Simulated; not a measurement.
**FeSb2 (Pnnm): energies of magnetic orders**

The task here is to estimate one member of a computed series from the others.

Method: DFT PBE, scalar-relativistic, plane waves, PAW.

2 further runs of the same task are left out: 1 that didn't finish, 1 set aside as unsound or not needed.

## The system as given

Symmetry: Pnnm, No. 58, orthorhombic system. The conventional cell has a = 5.846 Å, b = 6.528 Å, c = 3.167 Å, α = 90.00°, β = 90.00°, γ = 90.00°. Fe (site symmetry 2/m) has 6 Sb at 2.56 to 2.59 Å as nearest neighbours. Around Sb (site symmetry m) lie 3 Fe at 2.56 to 2.59 Å and 1 Sb at 2.93 Å.

Structure file:

```cif
data_structure
_symmetry_space_group_name_H-M 'Pnnm'
_symmetry_Int_Tables_number 58
_cell_length_a 5.8462
_cell_length_b 6.5282
_cell_length_c 3.1668
_cell_angle_alpha 90.000
_cell_angle_beta 90.000
_cell_angle_gamma 90.000
_cell_volume 120.86
loop_
_atom_site_label
_atom_site_type_symbol
_atom_site_symmetry_multiplicity
_atom_site_Wyckoff_symbol
_atom_site_fract_x
_atom_site_fract_y
_atom_site_fract_z
_atom_site_occupancy
Fe1 Fe 2 a 0.00000 0.00000 0.00000 1
Sb1 Sb 4 g 0.19029 0.64598 0.00000 1
```

This cell comes from an earlier session at PBE: 20.144 Å³/atom at 0.00 GPa, on a 8×6×12 mesh.

The first run:

The input, input.yaml:

```yaml
crystal:
  lattice:
    - [5.8462392361, 0.0, 0.0]
    - [0.0, 6.5282192258, 0.0]
    - [0.0, 0.0, 3.1668241957]
  atoms:
    - { symbol: Fe, position: [0.0, 0.0, 0.0], spin: 2.5 }
    - { symbol: Fe, position: [0.5, 0.5, 0.5], spin: -2.5 }
    - { symbol: Sb, position: [0.1902935791, 0.6459813455, 0.0] }
    - { symbol: Sb, position: [0.8097064209, 0.3540186545, 0.0] }
    - { symbol: Sb, position: [0.6902935791, 0.8540186545, 0.5] }
    - { symbol: Sb, position: [0.3097064209, 0.1459813455, 0.5] }
basis:
  ecutwfc: 420
  ecutrho_ratio: 4
kpoints:
  mp_grid: { grid: [8, 6, 12] }
hamiltonian:
  xc: pbe
scf:
  occupations: { method: gaussian, width: 0.05 }
  lower_state_search: "off"
output:
  forces: true
  stress: true
  eigenvalues: true
  populations: true
magnetization:
  spin_polarized: true
```

Launch:

```bash
dft run input.yaml --threads 8 --pin off --max-ram 22528MiB --backend cpu --events-out ev --progress --plain --runs-dir out
```

Among the steps run: Antiferromagnetic, in the cell as typed; Ferromagnetic, larger cell; Antiferromagnetic, propagation vector (0, 0, 1/2); No spin polarisation.

One of the session's tables, all rows but one given; the rest of the session is left out.

```
                                            order  above the lowest (meV/atom)  largest moment (μB)  pressure (GPa)
                                    ferromagnetic                          0.8                 0.00             0.0
          antiferromagnetic, in the cell as typed                            ?                    ?               ?
antiferromagnetic, propagation vector (0, 0, 1/2)                          0.0                 0.49             0.4
                             no spin polarisation                          0.8                 0.00             0.0
```

Q: Estimate the row for antiferromagnetic, in the cell as typed from the others.

The run gave: above the lowest (meV/atom): 5.8; largest moment (μB): 1.21; pressure (GPa): 2.1. In the column «above the lowest (meV/atom)» it is the highest.

The first row is the run of the earlier session that started with parallel moments (-5816.5055 eV/atom). A larger cell is measured against the parallel state in that same cell where that was run, so that mesh errors cancel.

The work goes on in this order: antiferromagnetic, propagation vector (0, 0, 1/2), the lowest.

Caveats from the session: Where the order wasn't kept, moments died or turned during the run, so that row belongs to another state than the one started. Only these orders were tried, at zero temperature; the one found in experiment may not be among them. Spin–orbit coupling is left out, though the cell holds Sb; it can open a gap where p bands cross. Warnings in the runs' records: seeded moment not kept.

Wall-clock times with 6 to 12 atoms in the input, where recorded: PBE single point (4 runs), 7.8 s to 8.7 min each; PBE cell relaxation (2 runs), 3.7 to 15 min each. They ran on 8 threads of Arm Neoverse V2. The times give a sense of scale, and aren't a controlled comparison. The hosts were shared, so the times are rough. The program was a development build.
